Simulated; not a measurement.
**AlGaHO (doublet): inputs that go wrong at a displaced geometry (v1)**

3 inputs are run for AlGaHO (doublet) as typed; the log has to tell whether the result can be used and what must change.

The runs use an electronic-structure code, Gaussian basis; the settings change from run to run.

23 further runs of the same task are left out: 3 for a known fault of the program, 8 that didn't finish, 12 set aside as unsound or not needed.

## 1. The geometry

The geometry is a PBE0/def2-TZVP stationary point (not a proven minimum) with its atoms shifted at random (size 0.040 Å). No spin-orbit coupling is included. 

4 atoms, charge 0, spin multiplicity 2.

Atoms are counted from 1 here; the program's logs count them from 0.

Bond lengths: Al1–Ga2 2.672 Å, Ga2–O3 1.713 Å, O3–H4 0.989 Å. Angles: Al1–Ga2–O3 177.2°, Ga2–O3–H4 170.6°.

Geometry (Å):

| atom | x (Å) | y (Å) | z (Å) |
| --- | --- | --- | --- |
| Al1 | 0.0023 | -0.0018 | -3.1049 |
| Ga2 | 0.0015 | -0.0180 | -0.4330 |
| O3 | 0.0495 | 0.0413 | 1.2783 |
| H4 | -0.0533 | -0.0215 | 2.2597 |

## 2. Input 1

Input file in.yaml:

```yaml
crystal:
  periodic: [false, false, false]
  atoms:
    - {symbol: Al, position_ang: [0.002337, -0.001845, -3.104879]}
    - {symbol: Ga, position_ang: [0.001504, -0.017987, -0.433032]}
    - {symbol: O, position_ang: [0.049468, 0.041323, 1.278255]}
    - {symbol: H, position_ang: [-0.053309, -0.021491, 2.259657]}
basis:
  gaussian: {orbitals: 6-31G, point_charges: [{charge: 1.00, position_ang: [4.961, 0.089, -0.497]}]}
magnetization: {spin_polarized: false, initial_magnetization: 1}
hamiltonian: {xc: pbe0}
correlation: {method: sc_nevpt2, electrons: valence, active_space: {window: {electrons: 3, orbitals: 3}}}
```

On the command line:

```console
> dft run in.yaml --threads 1 --pin off --events-out ev --progress --plain --max-ram 2393MiB
```

What it wrote:

```text
Error: invalid value for `correlation.active_space`: it starts from restricted Hartree–Fock orbitals; set hamiltonian.xc: hf without magnetization.spin_polarized
```

Wall time 0.03 s (1 thread of Arm Neoverse V2, shared host).

What is wrong: The run was refused. An active space is asked on a functional's orbitals. To mend it, start from Hartree-Fock.

## 3. Input 2

Input file in.yaml:

```yaml
crystal:
  periodic: [false, false, false]
  atoms:
    - {symbol: Al, position_ang: [0.002337, -0.001845, -3.104879]}
    - {symbol: Ga, position_ang: [0.001504, -0.017987, -0.433032]}
    - {symbol: O, position_ang: [0.049468, 0.041323, 1.278255]}
    - {symbol: H, position_ang: [-0.053309, -0.021491, 2.259657]}
basis:
  gaussian: {orbitals: cc-pVDZ}
magnetization: {spin_polarized: false, initial_magnetization: 1}
correlation: {method: qcisd_t, electrons: outside_noble_gas}
accuracy: high
```

Same command.

What it wrote:

```text
Error: YAML parse error: error: line 11 column 23: unknown variant `qcisd_t`, expected one of mp2, rpa, ccsd, ccsd_t, bccd, bccd_t, ccsdt, ccsdt_q, ccsdt_q_b, ccsdtq, fci, sc_nevpt2, fic_nevpt4_sd, fic_mrcisd_q, fic_mrcisd_q_relaxed
  --> <input>:11:23
   |
 9 |   gaussian: {orbitals: cc-pVDZ}
10 | magnetization: {spin_polarized: false, initial_magnetization: 1}
11 | correlation: {method: qcisd_t, electrons: outside_noble_gas}
   |                       ^ unknown variant `qcisd_t`, expected one of mp2, rpa, ccsd, ccsd_t, bccd, bccd_t, ccsdt, ccsdt_q, ccsdt_q_b, ccsdtq, fci, sc_nevpt2, fic_nevpt4_sd, fic_mrcisd_q, fic_mrcisd_q_relaxed
12 | accuracy: high
   |
```

Wall time 0.03 s (1 thread of Arm Neoverse V2, shared host).

Diagnosis: The run was refused. The method's name isn't one that the program knows. Fix: name one from the list in the message.

## 4. Input 3

Input file in.yaml:

```yaml
crystal:
  periodic: [false, false, false]
  atoms:
    - {symbol: Al, position_ang: [0.002337, -0.001845, -3.104879]}
    - {symbol: Ga, position_ang: [0.001504, -0.017987, -0.433032]}
    - {symbol: O, position_ang: [0.049468, 0.041323, 1.278255]}
    - {symbol: H, position_ang: [-0.053309, -0.021491, 2.259657]}
basis:
  gaussian: {orbitals: cc-pVDZ, point_charges: [{charge: -1.00, position_ang: [3.003, 0.843, -0.221]}]}
magnetization: {spin_polarized: true, initial_magnetization: 2}
correlation: {method: ccsd_t, electrons: outside_noble_gas}
output: {forces: true}
```

Same command.

What it wrote:

```text
Error: a molecule whose nuclei and cores have a total charge of 53 cannot have a net charge of 0 together with 2 unpaired electrons
```

Wall time 0.03 s (1 thread of Arm Neoverse V2, shared host).

What is wrong: The run was refused. The number of unpaired electrons doesn't fit the electron count. Cure: make charge and initial_magnetization agree.

## 5. How the runs ended

| input | level | ended | cause | time |
| --- | --- | --- | --- | --- |
| 1 | NEVPT2(3,3)/6-31G | refused | an active space is asked on a functional's orbitals | 0.03 s |
| 2 | 'qcisd_t'/cc-pVDZ | refused | the method's name isn't one that the program knows | 0.03 s |
| 3 | CCSD(T) on UHF/cc-pVDZ | refused | the number of unpaired electrons doesn't fit the electron count | 0.03 s |

3 refused.
